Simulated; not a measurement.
# Hf2S4N: the cost of one run

Computed with an electronic-structure code (DFT PBE+D3(BJ), scalar-relativistic, plane waves, PAW, unless a step's input says otherwise).

16 further runs of the same task are left out: 1 that didn't finish, 15 set aside as unsound or not needed.

## (1) The system as given

It takes space group P-3m1 (No. 164, trigonal). Conventional cell: a = 3.618 Å, b = 3.618 Å, c = 32.000 Å, α = 90.00°, β = 90.00°, γ = 120.00°. Around Hf (site symmetry -3m) lie 6 S at 2.55 Å. S (site symmetry 3m) is surrounded by 3 Hf at 2.55 Å.

Coordinates:

```
Hf S
1.0
     3.61844    0.00000    0.00000
    -1.80922    3.13366    0.00000
     0.00000    0.00000   32.00000
Hf S
1 2
Direct
  0.00000 0.00000 0.50000
  0.33333 0.66667 0.54549
  0.66667 0.33333 0.45451
```

This sheet was relaxed beforehand with the same method; its gap on the mesh is 1.23 eV.

## (3) Setting up the map

Atoms count from 1 in the order of the input.

N2 lies flat over one site of a rigid substrate while its bond length and height are varied.

- distance N13-N14: 8 values from 1.000 to 3.000 Å
- height of the N2 axis above the plane of S5: 8 values from 0.80 to 3.60 Å

Nothing else is relaxed. Points are written as (first, second).

(The set-up runs are not shown.)

## (4) Grid point (1.000 Å, 0.80 Å)

Input file input.yaml:

```yaml
crystal:
  lattice:
    - [7.2368771685, -1.0e-10, 0.0]
    - [-3.6184385842, 6.2673194721, 0.0]
    - [0.0, 0.0, 20.9110906671]
  atoms:
    - { symbol: Hf, position: [0.0, 0.0, 0.2608924336] }
    - { symbol: Hf, position: [0.0, 0.5, 0.2608924336] }
    - { symbol: Hf, position: [0.5, 0.0, 0.2608924336] }
    - { symbol: Hf, position: [0.5, 0.5, 0.2608924336] }
    - { symbol: S, position: [0.1666666667, 0.3333333333, 0.3304988141] }
    - { symbol: S, position: [0.1666666667, 0.8333333333, 0.3304988141] }
    - { symbol: S, position: [0.6666666667, 0.3333333333, 0.3304988141] }
    - { symbol: S, position: [0.6666666667, 0.8333333333, 0.3304988141] }
    - { symbol: S, position: [0.3333333333, 0.1666666667, 0.1912860531] }
    - { symbol: S, position: [0.3333333333, 0.6666666667, 0.1912860531] }
    - { symbol: S, position: [0.8333333333, 0.1666666667, 0.1912860531] }
    - { symbol: S, position: [0.8333333333, 0.6666666667, 0.1912860531] }
    - { symbol: "N", position: [0.264242759, 0.6666666667, 0.3687560247] }
    - { symbol: "N", position: [0.4024239077, 0.6666666667, 0.3687560247] }
basis:
  ecutwfc: 420
kpoints:
  mp_grid: { grid: [6, 6, 1] }
hamiltonian:
  xc: pbe
  pseudopotentials: { kind: paw, paw: { folder: soft_1 } }
  dispersion: d3bj
scf:
  occupations: { method: gaussian, width: 0.05 }
output:
  forces: true
  eigenvalues: true
efield:
  axis: 3
  dipole_correction: true
  ramp_width: 0.04
```

Run with:

```
> dft run input.yaml --threads 2 --pin off --max-ram 6144MiB --backend cpu --events-out ev --progress --plain --runs-dir out
```

**Question.** How long does this run take on 2 threads of Arm Neoverse N1, shared host, and how much memory does it need?

About 1.9 min, with a peak of 1.7 GiB.
